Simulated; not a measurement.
# CuW: a trial structure relaxed, part 2 of 4

Where does CuW go from the start given, BeAu type (P2_13, No. 198)?

DFT PBE, scalar-relativistic, plane waves, PAW.

## 3. A loose first relaxation

input.yaml reads:

```yaml
crystal:
  lattice:
    - [4.8199490843, 0.0, 0.0]
    - [0.0, 4.8199490843, 0.0]
    - [0.0, 0.0, 4.8199490843]
  atoms:
    - { symbol: Cu, position: [0.844, 0.844, 0.844] }
    - { symbol: Cu, position: [0.656, 0.156, 0.344] }
    - { symbol: Cu, position: [0.344, 0.656, 0.156] }
    - { symbol: Cu, position: [0.156, 0.344, 0.656] }
    - { symbol: W, position: [0.15, 0.15, 0.15] }
    - { symbol: W, position: [0.35, 0.85, 0.65] }
    - { symbol: W, position: [0.65, 0.35, 0.85] }
    - { symbol: W, position: [0.85, 0.65, 0.35] }
basis:
  ecutwfc: 420
kpoints:
  mp_grid: { grid: [4, 4, 4] }
hamiltonian:
  xc: pbe
scf:
  occupations: { method: gaussian, width: 0.1 }
  lower_state_search: "off"
output:
  forces: true
  stress: true
  eigenvalues: true
relax:
  adjacent_minimum: "off"
  f_tol: 0.04
  max_steps: 70
  cell: { stress_tol: 0.4 }
```

On the command line:

```bash
> dft run input.yaml --threads 1 --pin off --max-ram 2560MiB --backend cpu --events-out ev --progress --plain --runs-dir out
```

Log:

```text
Warning: RAYON_NUM_THREADS=1 ignored (pool sized by the plan → 1); use --threads N
Engine: dft, x86_64-unknown-linux-gnu
Pseudopotentials: kind: paw
Pseudopotential: Cu, paw, valence charge 19, recommended cutoff 420 eV (normal), Cu.paw
Pseudopotential: W, paw, valence charge 14, recommended cutoff 420 eV (normal), W.paw
Functional definition: PBE
  parameter kappa = 0.804
  parameter beta = 0.06672455060314922
  exchange = pbe_x(kappa = kappa, mu = beta*pi^2/3)
  correlation = pbe_c(beta = beta)
Crystal: 8 atoms, lattice volume = 111.977 Å³
Basis set: ecut = 420 eV, 2109 PW (Γ), exchange–correlation on 72×72×72 points (8 copies of the dense FFT grid, shifted against one another)
Bands: 80, of which v1, the nominal top of the filled ones, is band 66 counted from 1 (65 counted from 0)
Symmetry: 12 space group operations
Space group: P213 (ITA 198), of the structure as read, at distance tolerance 4.8e-5 Å
k-points: 11 of 64 (time reversal used)
Non-local potential: Cu, projectors of the file, l = 0: 3, l = 1: 2, l = 2: 3, l = 3: 1
Non-local potential: W, projectors of the file, l = 0: 3, l = 1: 2, l = 2: 2, l = 3: 1
PAW form: soft (Blöchl's): semilocal exchange-correlation on the pseudo side does not see the compensation charge
PAW one-centre angular grid: Cu, 590 points (default); XC on 64 Gauss nodes
PAW one-centre angular grid: W, 590 points (default); XC on 64 Gauss nodes
Initial density: superposition of atomic densities (neutral atoms: chi_scale 0, normalization atom), corrected by the library's trained network
Initial wavefunctions: pseudopotential atomic-orbital guess
Functional: x = pbe(κ = 0.804, μ = 0.2195149727645171), c = pbe(β = 0.06672455060314922)
SCF iter   1: F=—  HF=-68035.051660 eV  |F-HF|=—  |Δ(HF+E_count)|=         —  Δρ=8.28e-3  dr2=5.68e-2  ethr=1.77e-3  ⟨swp⟩=5.7  Hψ=2807  notcnv=0  defer=4
preconditioner: auto → Kerker (q_TF=auto, 2.804 Å⁻¹)  [metal: Δε(μ)=0.089 eV  Ē_g=6.233 eV  σ=0.100 eV  W_gap=0.47  n_scr=32 (ndim 8)  ℏωp=28.9 eV  f_vac=0.000  D(μ)=6.04/eV (n_scr^D=56)]
SCF iter   2: F=—  HF=-68035.050832 eV  |F-HF|=—  |Δ(HF+E_count)|=   8.27e-4  Δρ=3.64e-3  dr2=1.14e-2  ethr=4.30e-5  ⟨swp⟩=2.1  Hψ=1357  notcnv=0  defer=4
SCF iter   3: F=—  HF=-68035.050129 eV  |F-HF|=—  |Δ(HF+E_count)|=   7.03e-4  Δρ=1.91e-3  dr2=3.62e-3  ethr=8.66e-6  ⟨swp⟩=2.3  Hψ=1193  notcnv=0  defer=4
SCF iter   4: F=—  HF=-68035.049796 eV  |F-HF|=—  |Δ(HF+E_count)|=   3.34e-4  Δρ=3.45e-4  dr2=6.06e-5  ethr=2.74e-6  ⟨swp⟩=2.1  Hψ=1083  notcnv=0  defer=4
SCF iter   5: F=—  HF=-68035.049796 eV  |F-HF|=—  |Δ(HF+E_count)|=   2.97e-7  Δρ=9.51e-5  dr2=7.81e-6  ethr=4.59e-8  ⟨swp⟩=2.1  Hψ=1344  notcnv=0  defer=4
SCF iter   6: F=—  HF=-68035.049799 eV  |F-HF|=—  |Δ(HF+E_count)|=   3.21e-6  Δρ=2.39e-5  dr2=7.21e-7  ethr=5.92e-9  ⟨swp⟩=2.0  Hψ=1206  notcnv=0  defer=4
SCF iter   7: F=—  HF=-68035.049800 eV  |F-HF|=—  |Δ(HF+E_count)|=   4.20e-7  Δρ=9.28e-6  dr2=1.05e-7  ethr=7.58e-11  ⟨swp⟩=9.5  Hψ=3632  notcnv=0
SCF iter   8: F=-68035.049800 eV  HF=-68035.049800 eV  |F-HF|=1.15e-9  |Δ(HF+E_count)|=   2.33e-8  Δρ=2.09e-6  dr2=5.38e-9  ethr=7.58e-11  ⟨swp⟩=4.0  Hψ=2653  notcnv=0
SCF 1 converged in 8 iterations: F = -68035.049800 eV  dr2 = 5.38e-9
relax step   1: F+E_penalty+E_count = -68035.04979971 eV  Δ(F+E_penalty+E_count) = +0.000e0 eV  max|allowed force component| = 4.331e-1 eV/Å  Δτ_max = 0.0000 Å  P = +5.348 GPa  Ω = 111.977 Å³  (8 SCF iters, dr2 threshold 1.00e-7 eV, accepted)
Crystal: 8 atoms, lattice volume = 115.746 Å³
Basis set: ecut = 420 eV, 2301 PW (Γ), exchange–correlation on 72×72×72 points (8 copies of the dense FFT grid, shifted against one another)
Initial density: handed on by an earlier stage of this run
Initial wavefunctions: those handed on with the density
iter 1 solved again at ethr=1.98e-4 eV; its pass at ethr=3.10e-3 eV (dr2=2.61e-1 eV) is discarded
SCF iter   1: F=—  HF=-68035.195775 eV  |F-HF|=—  |Δ(HF+E_count)|=         —  Δρ=1.67e-2  dr2=2.62e-1  ethr=1.98e-4  ⟨swp⟩=1.0  Hψ=3622  notcnv=0
preconditioner: auto → Resta (q_TF=auto, 2.789 Å⁻¹)  ε∞=22.7  [insulator: Δε(μ)=0.122 eV  Ē_g=6.117 eV  σ=0.100 eV  W_gap=0.53  n_scr=32 (ndim 8)  ℏωp=28.5 eV  f_vac=0.000  D(μ)=3.88/eV (n_scr^D=26)  ε∞_Penn≈22.7]
SCF iter   2: F=—  HF=-68035.164259 eV  |F-HF|=—  |Δ(HF+E_count)|=   3.15e-2  Δρ=4.67e-3  dr2=2.58e-2  ethr=1.98e-4  ⟨swp⟩=2.6  Hψ=1274  notcnv=0
SCF iter   3: F=—  HF=-68035.157460 eV  |F-HF|=—  |Δ(HF+E_count)|=   6.80e-3  Δρ=2.93e-3  dr2=1.08e-2  ethr=1.96e-5  ⟨swp⟩=2.2  Hψ=1196  notcnv=0
SCF iter   4: F=—  HF=-68035.156170 eV  |F-HF|=—  |Δ(HF+E_count)|=   1.29e-3  Δρ=7.55e-4  dr2=3.93e-4  ethr=8.21e-6  ⟨swp⟩=2.4  Hψ=1184  notcnv=0
SCF iter   5: F=—  HF=-68035.156203 eV  |F-HF|=—  |Δ(HF+E_count)|=   3.35e-5  Δρ=1.81e-4  dr2=3.66e-5  ethr=2.97e-7  ⟨swp⟩=2.0  Hψ=1211  notcnv=0
SCF iter   6: F=—  HF=-68035.156210 eV  |F-HF|=—  |Δ(HF+E_count)|=   6.66e-6  Δρ=3.08e-5  dr2=1.54e-6  ethr=2.77e-8  ⟨swp⟩=2.0  Hψ=1259  notcnv=0
SCF iter   7: F=-68035.156210 eV  HF=-68035.156210 eV  |F-HF|=3.41e-8  |Δ(HF+E_count)|=   3.08e-7  Δρ=7.55e-6  dr2=7.70e-8  ethr=6.06e-10  ⟨swp⟩=5.7  Hψ=3535  notcnv=0
SCF 2 converged in 7 iterations: F = -68035.156210 eV  dr2 = 7.70e-8
relax step   2: F+E_penalty+E_count = -68035.15620972 eV  Δ(F+E_penalty+E_count) = -1.064e-1 eV  max|allowed force component| = 1.030e-1 eV/Å  Δτ_max = 0.0486 Å  P = -3.026 GPa  Ω = 115.746 Å³  energy of the carried Pulay correction = -1.949e-3 eV  (7 SCF iters, dr2 threshold 8.00e-7 eV, accepted)
Crystal: 8 atoms, lattice volume = 114.414 Å³
Basis set: ecut = 420 eV, 2205 PW (Γ), exchange–correlation on 72×72×72 points (8 copies of the dense FFT grid, shifted against one another)
iter 1 solved again at ethr=2.18e-5 eV; its pass at ethr=3.10e-3 eV (dr2=2.87e-2 eV) is discarded
SCF iter   1: F=—  HF=-68035.179476 eV  |F-HF|=—  |Δ(HF+E_count)|=         —  Δρ=5.47e-3  dr2=2.83e-2  ethr=2.18e-5  ⟨swp⟩=1.1  Hψ=3511  notcnv=0
preconditioner: auto → Kerker (q_TF=auto, 2.794 Å⁻¹)  [metal: Δε(μ)=0.097 eV  Ē_g=6.068 eV  σ=0.100 eV  W_gap=0.44  n_scr=32 (ndim 8)  ℏωp=28.6 eV  f_vac=0.000  D(μ)=4.42/eV (n_scr^D=32)]
SCF iter   2: F=—  HF=-68035.176327 eV  |F-HF|=—  |Δ(HF+E_count)|=   3.15e-3  Δρ=1.25e-3  dr2=2.51e-3  ethr=2.14e-5  ⟨swp⟩=2.2  Hψ=1184  notcnv=0
SCF iter   3: F=—  HF=-68035.175715 eV  |F-HF|=—  |Δ(HF+E_count)|=   6.12e-4  Δρ=8.47e-4  dr2=1.07e-3  ethr=1.90e-6  ⟨swp⟩=2.0  Hψ=1235  notcnv=0
SCF iter   4: F=—  HF=-68035.175599 eV  |F-HF|=—  |Δ(HF+E_count)|=   1.16e-4  Δρ=1.91e-4  dr2=3.33e-5  ethr=8.10e-7  ⟨swp⟩=2.5  Hψ=1251  notcnv=0
SCF iter   5: F=—  HF=-68035.175549 eV  |F-HF|=—  |Δ(HF+E_count)|=   5.01e-5  Δρ=3.44e-5  dr2=1.69e-6  ethr=2.52e-8  ⟨swp⟩=2.0  Hψ=1343  notcnv=0
SCF iter   6: F=-68035.175549 eV  HF=-68035.175549 eV  |F-HF|=1.23e-7  |Δ(HF+E_count)|=   9.28e-7  Δρ=1.02e-5  dr2=1.85e-7  ethr=6.06e-10  ⟨swp⟩=6.0  Hψ=3492  notcnv=0
SCF 3 converged in 6 iterations: F = -68035.175549 eV  dr2 = 1.85e-7
relax step   3: F+E_penalty+E_count = -68035.17554937 eV  Δ(F+E_penalty+E_count) = -1.934e-2 eV  max|allowed force component| = 2.690e-2 eV/Å  Δτ_max = 0.0097 Å  P = -0.431 GPa  Ω = 114.414 Å³  energy of the carried Pulay correction = -1.268e-3 eV  (6 SCF iters, dr2 threshold 8.00e-7 eV, accepted)
Crystal: 8 atoms, lattice volume = 114.193 Å³
iter 1 solved again at ethr=6.72e-7 eV; its pass at ethr=3.10e-3 eV (dr2=8.87e-4 eV) is discarded
SCF iter   1: F=—  HF=-68035.176472 eV  |F-HF|=—  |Δ(HF+E_count)|=         —  Δρ=1.04e-3  dr2=8.51e-4  ethr=6.72e-7  ⟨swp⟩=2.7  Hψ=3238  notcnv=0
preconditioner: auto → Kerker (q_TF=auto, 2.795 Å⁻¹)  [metal: Δε(μ)=0.103 eV  Ē_g=6.109 eV  σ=0.100 eV  W_gap=0.46  n_scr=32 (ndim 8)  ℏωp=28.7 eV  f_vac=0.000  D(μ)=4.26/eV (n_scr^D=32)]
SCF iter   2: F=—  HF=-68035.176353 eV  |F-HF|=—  |Δ(HF+E_count)|=   1.19e-4  Δρ=3.52e-4  dr2=9.60e-5  ethr=6.45e-7  ⟨swp⟩=2.0  Hψ=1140  notcnv=0
SCF iter   3: F=—  HF=-68035.176304 eV  |F-HF|=—  |Δ(HF+E_count)|=   4.97e-5  Δρ=1.84e-4  dr2=3.46e-5  ethr=7.27e-8  ⟨swp⟩=2.4  Hψ=1321  notcnv=0
SCF iter   4: F=—  HF=-68035.176300 eV  |F-HF|=—  |Δ(HF+E_count)|=   3.92e-6  Δρ=3.94e-5  dr2=8.74e-7  ethr=2.62e-8  ⟨swp⟩=2.7  Hψ=1438  notcnv=0
iter 5 did not close the SCF: its close was put off for the readings that it lacked (scf_convergence_deferred on its scf_iter line)
SCF iter   5: F=-68035.176300 eV  HF=-68035.176300 eV  |F-HF|=1.01e-8  |Δ(HF+E_count)|=   4.68e-7  Δρ=7.50e-6  dr2=3.93e-8  ethr=6.62e-10  ⟨swp⟩=2.0  Hψ=1318  notcnv=0
SCF iter   6: F=-68035.176300 eV  HF=-68035.176300 eV  |F-HF|=2.18e-9  |Δ(HF+E_count)|=   3.52e-8  Δρ=1.88e-6  dr2=4.76e-9  ethr=2.97e-11  ⟨swp⟩=2.0  Hψ=2877  notcnv=0
SCF 4 converged in 6 iterations: F = -68035.176300 eV  dr2 = 4.76e-9
relax step   4: F+E_penalty+E_count = -68035.17630009 eV  Δ(F+E_penalty+E_count) = -7.507e-4 eV  max|allowed force component| = 9.341e-4 eV/Å  Δτ_max = 0.0035 Å  P = +0.001 GPa  Ω = 114.193 Å³  energy of the carried Pulay correction = -1.154e-3 eV  (6 SCF iters, dr2 threshold 4.65e-7 eV, accepted)
Initial wavefunctions: pseudopotential atomic-orbital guess (no wavefunctions were taken with the density)
iter 1 solved again at ethr=8.31e-8 eV; its pass at ethr=3.10e-3 eV (dr2=1.10e-4 eV) is discarded
SCF iter   1: F=—  HF=-68035.177074 eV  |F-HF|=—  |Δ(HF+E_count)|=         —  Δρ=3.99e-4  dr2=4.13e-6  ethr=8.31e-8  ⟨swp⟩=3.2  Hψ=4997  notcnv=0
preconditioner: auto → Kerker (q_TF=auto, 2.795 Å⁻¹)  [metal: Δε(μ)=0.104 eV  Ē_g=6.114 eV  σ=0.100 eV  W_gap=0.46  n_scr=32 (ndim 8)  ℏωp=28.7 eV  f_vac=0.000  D(μ)=4.24/eV (n_scr^D=32)]
SCF iter   2: F=—  HF=-68035.177376 eV  |F-HF|=—  |Δ(HF+E_count)|=   3.02e-4  Δρ=2.03e-4  dr2=1.27e-6  ethr=3.13e-9  ⟨swp⟩=1.9  Hψ=1093  notcnv=0
SCF iter   3: F=—  HF=-68035.177481 eV  |F-HF|=—  |Δ(HF+E_count)|=   1.04e-4  Δρ=1.90e-5  dr2=1.26e-7  ethr=9.60e-10  ⟨swp⟩=2.3  Hψ=1263  notcnv=0
iter 4 did not close the SCF: its close was put off for the readings that it lacked (scf_convergence_deferred on its scf_iter line)
SCF iter   4: F=-68035.177481 eV  HF=-68035.177481 eV  |F-HF|=4.37e-9  |Δ(HF+E_count)|=   2.78e-7  Δρ=2.09e-6  dr2=1.63e-9  ethr=9.57e-11  ⟨swp⟩=2.0  Hψ=1237  notcnv=0
iter 5 did not close the SCF: its close was put off for the readings that it lacked (scf_convergence_deferred on its scf_iter line)
SCF iter   5: F=-68035.177481 eV  HF=-68035.177481 eV  |F-HF|=3.35e-10  |Δ(HF+E_count)|=   6.07e-9  Δρ=7.05e-7  dr2=1.29e-10  ethr=1.23e-12  ⟨swp⟩=2.0  Hψ=1258  notcnv=0
SCF iter   6: F=-68035.177481 eV  HF=-68035.177481 eV  |F-HF|=5.82e-11  |Δ(HF+E_count)|=  3.49e-10  Δρ=2.71e-7  dr2=6.30e-11  ethr=1.00e-12  ⟨swp⟩=2.2  Hψ=2489  notcnv=0
SCF 5 converged in 6 iterations: F = -68035.177481 eV  dr2 = 6.30e-11
relax step   5: F+E_penalty+E_count = -68035.17748088 eV  Δ(F+E_penalty+E_count) = -1.181e-3 eV  max|allowed force component| = 9.479e-4 eV/Å  Δτ_max = 0.0000 Å  P = -0.007 GPa  Ω = 114.193 Å³  stress off target by 7.30e-3 GPa  SCF on the basis re-selected at this cell (its energy is not comparable with the rows above)  (6 SCF iters)
basis re-selected at this cell: Δ(F+E_penalty+E_count) = -1.181e-3 eV, ΔP = -0.008 GPa vs the last step (what re-selecting the basis moved, of the pressure what is left beyond the Pulay correction that the steps carried, after the strain that the cell walked since its last selection, with what the two solves' SCF thresholds leave and, on support functions, any second-order correction that the steps lacked; it is no measure of the basis error at this ecutwfc). This SCF's stress stands 7.30e-3 GPa from its target on what of the cell is left free (relax.cell.stress_tol is 4.00e-1 GPa) and its largest allowed force component is 9.48e-4 eV/Å (relax.f_tol is 4.00e-2 eV/Å): within both
SCF converged after 6 iterations
Free energy (F): -68035.177481 eV
Harris-Foulkes:  -68035.177481 eV  (|F-HF|=5.82e-11)
Internal energy: -68035.156303 eV  (E = F + TS)
E sigma→0 (E₀):  -68035.166892 eV
Entropy (-TS):   -0.021178 eV (-2.647 meV/atom)
Fermi energy:    19.379446 eV
--- Per-component energies (eV) ---
  E_band       = -1781.968108
  E_kinetic    = 2990.991294
  E_local      = -20231.689332  (includes V_loc(G=0)·N_el)
  E_nonlocal   = 1533.952184
  E_hartree    = 8799.723044
  E_xc         = -1425.967109
  E_vxc        = -1417.643293  (∫ρ·V_xc dr)
  E_paw        = -40874.100463  (= ΣΔE_a)
  E_vpaw       = -2257.027362  (= ΣTr[D̂ρ^β])
  E_aug_tail   = 0.001030  (compensation charges beyond the density's cutoff)
  E_ewald      = -18828.066952
  E_smearing   = -0.021178  (= −TS)
  E_closure    = 0.000000  (closes the sum)
  Σ components = -68035.177481   (vs F -68035.177481, Δ=0.00e0)
--- Forces (eV/Å), atoms counted from 1 ---
  atom   1  Cu     0.00094794     0.00094794     0.00094794
  atom   2  Cu    -0.00094794    -0.00094794     0.00094794
  atom   3  Cu     0.00094794    -0.00094794    -0.00094794
  atom   4  Cu    -0.00094794     0.00094794    -0.00094794
  atom   5  W     -0.00056056    -0.00056056    -0.00056056
  atom   6  W      0.00056056     0.00056056    -0.00056056
  atom   7  W     -0.00056056     0.00056056     0.00056056
  atom   8  W      0.00056056    -0.00056056     0.00056056
  max |Σ_I F_I| component: 7.74e-17 eV/Å
--- Stress (GPa, compression-positive) ---
       -0.007297       0.000000       0.000000
        0.000000      -0.007297       0.000000
        0.000000       0.000000      -0.007297
  P = ⅓ Tr σ = -0.0073 GPa (-0.073 kbar)
--- Band table (eV; the first three rows and the last of 11) ---
  k-point 0: bands = ["-93.9704", "-93.9696", "-93.9696", "-93.9696", "-54.5401", "-54.5040", "-54.5040", "-54.5040", "-51.3330", "-51.3330", "-51.3330", "-51.3289", "-51.3289", "-51.3274", "-51.3274", "-51.3274", "-51.3107", "-51.3107", "-51.3107", "-51.3070", "-18.9024", "-18.9024", "-18.9024", "-18.8388", "-18.8388", "-18.8388", "-18.6734", "-18.6734", "-18.6434", "-18.5729", "-18.5729", "-18.5729", "10.0194", "14.1815", "14.1815", "14.1815", "14.9528", "14.9528", "14.9528", "15.1235", "15.1235", "15.1235", "15.3524", "15.3524", "15.3524", "15.6533", "15.6533", "15.6659", "15.8441", "15.8441", "15.8441", "16.0192", "16.0192", "16.1699", "16.1699", "16.1699", "17.4071", "17.4071", "17.4071", "17.6505", "17.8366", "17.8366", "17.8366", "18.7780", "18.7780", "18.7780", "19.0316", "19.0316", "20.6112", "20.6112", "20.6112", "22.1612", "22.1612", "22.6809", "22.6809", "22.6809", "24.3101", "24.3101", "24.3101", "28.1292"]
  k-point 1: bands = ["-93.9703", "-93.9698", "-93.9696", "-93.9696", "-54.5363", "-54.5140", "-54.5027", "-54.4995", "-51.3340", "-51.3335", "-51.3311", "-51.3289", "-51.3283", "-51.3279", "-51.3278", "-51.3273", "-51.3108", "-51.3106", "-51.3099", "-51.3074", "-18.9303", "-18.9155", "-18.9053", "-18.8676", "-18.8335", "-18.7522", "-18.6769", "-18.6605", "-18.6451", "-18.5880", "-18.5838", "-18.5775", "10.5411", "13.5254", "13.9439", "14.4271", "14.6285", "14.7093", "14.8269", "15.0110", "15.1585", "15.1883", "15.2373", "15.2849", "15.6030", "15.6315", "15.6889", "15.7619", "15.7979", "15.8139", "15.9220", "15.9519", "16.0123", "16.2951", "16.3150", "16.4589", "16.6515", "17.5770", "17.6806", "17.8000", "17.9499", "18.1082", "18.1969", "18.2321", "18.6144", "18.8889", "19.4455", "19.6666", "20.0707", "20.5970", "21.1185", "21.7521", "21.8834", "21.9276", "22.5859", "22.8813", "23.8918", "23.9593", "25.7136", "27.2569"]
  k-point 2: bands = ["-93.9701", "-93.9701", "-93.9696", "-93.9696", "-54.5263", "-54.5263", "-54.5002", "-54.5002", "-51.3340", "-51.3340", "-51.3292", "-51.3292", "-51.3284", "-51.3284", "-51.3275", "-51.3275", "-51.3106", "-51.3106", "-51.3086", "-51.3086", "-18.9305", "-18.9305", "-18.9100", "-18.9100", "-18.7490", "-18.7490", "-18.6772", "-18.6772", "-18.6031", "-18.6031", "-18.6000", "-18.6000", "11.9353", "11.9353", "13.9514", "13.9514", "14.7172", "14.7172", "14.8598", "14.8598", "15.3331", "15.3331", "15.3857", "15.3857", "15.4887", "15.4887", "15.5823", "15.5823", "15.7957", "15.7957", "15.9223", "15.9223", "16.0452", "16.0452", "16.3788", "16.3788", "17.4163", "17.4163", "17.7865", "17.7865", "18.0047", "18.0047", "18.3966", "18.3966", "18.9205", "18.9205", "19.7773", "19.7773", "20.5232", "20.5232", "21.0732", "21.0732", "21.6108", "21.6108", "22.6118", "22.6118", "23.6505", "23.6505", "26.0060", "26.0060"]
  k-point 10: bands = ["-93.9698", "-93.9698", "-93.9698", "-93.9698", "-54.5138", "-54.5138", "-54.5138", "-54.5138", "-51.3319", "-51.3319", "-51.3319", "-51.3319", "-51.3270", "-51.3270", "-51.3270", "-51.3270", "-51.3095", "-51.3095", "-51.3095", "-51.3095", "-18.9362", "-18.9362", "-18.9362", "-18.9362", "-18.7136", "-18.7136", "-18.7136", "-18.7136", "-18.5882", "-18.5882", "-18.5882", "-18.5882", "13.8563", "13.8563", "13.8563", "13.8563", "14.6143", "14.6143", "14.6143", "14.6143", "14.7730", "14.7730", "14.7730", "14.7730", "15.6278", "15.6278", "15.6278", "15.6278", "15.7967", "15.7967", "15.7967", "15.7967", "15.9092", "15.9092", "15.9092", "15.9092", "17.1826", "17.1826", "17.1826", "17.1826", "18.8202", "18.8202", "18.8202", "18.8202", "18.8682", "18.8682", "18.8682", "18.8682", "21.3527", "21.3527", "21.3527", "21.3527", "21.7053", "21.7053", "21.7053", "21.7053", "23.2270", "23.2270", "23.2270", "23.2270"]
--- Relaxed structure (4 steps of the walk, 4 accepted, 1 SCFs on fresh bases) ---
  F+E_penalty+E_count = -68035.17748088 eV   max|allowed force component| = 9.479e-4 eV/Å   (the final SCF, on the basis selected at the relaxed cell)
  cell:  # Å, volume = 114.1927 Å³
    - [4.851537775921175, -2.8246972517679458e-33, 1.5407439555097887e-33]
    - [-2.5679065925163142e-33, 4.851537775921175, 5.135813185032629e-34]
    - [1.0271626370065259e-33, 5.135813185032629e-34, 4.851537775921175]
  atoms:
    - { symbol: Cu, position: [0.8479544673581204, 0.8479544673581204, 0.8479544673581204] }
    - { symbol: Cu, position: [0.652045532641879, 0.15204553264187906, 0.3479544673581208] }
    - { symbol: Cu, position: [0.3479544673581208, 0.652045532641879, 0.15204553264187906] }
    - { symbol: Cu, position: [0.15204553264187906, 0.3479544673581208, 0.652045532641879] }
    - { symbol: W, position: [0.15466575138962485, 0.15466575138962485, 0.15466575138962485] }
    - { symbol: W, position: [0.3453342486103751, 0.845334248610375, 0.6546657513896248] }
    - { symbol: W, position: [0.6546657513896248, 0.3453342486103751, 0.845334248610375] }
    - { symbol: W, position: [0.845334248610375, 0.6546657513896248, 0.3453342486103751] }
```

Run time: 1.8 min. Hardware: 1 thread of an x86-64 CPU, shared host; peak memory 0.43 GiB.

Relaxation path:

| step | energy from step 1 (eV/cell) | largest force component (eV/Å) | pressure (GPa) | volume (Å³) |
| --- | --- | --- | --- | --- |
| 1 | 0.0000 | 0.4331 | 5.35 | 111.98 |
| 2 | -0.1064 | 0.1030 | -3.03 | 115.75 |
| 3 | -0.1257 | 0.0269 | -0.43 | 114.41 |
| 4 | -0.1265 | 0.0009 | 0.00 | 114.19 |
| 5 | -0.1277 | 0.0009 | -0.01 | 114.19 |

Step 1 is the start. Step 5 repeats the geometry before it on a plane-wave basis chosen anew for that cell, so its energy need not be comparable with the rows above.

|  | before | after | change |
| --- | --- | --- | --- |
| a (Å) | 4.820 | 4.852 | +0.7 % |
| b (Å) | 4.820 | 4.852 | +0.7 % |
| c (Å) | 4.820 | 4.852 | +0.7 % |
| volume (Å³/atom) | 14.00 | 14.27 | +2.0 % |
| shortest distance (Å) | 2.555 | 2.577 | +0.9 % |
| space group (0.01 Å) | P2_13 | P2_13 | same |

The run keeps the 12 symmetry operations of the start, so it could not have lowered the symmetry.

[end of part 2 of 4]
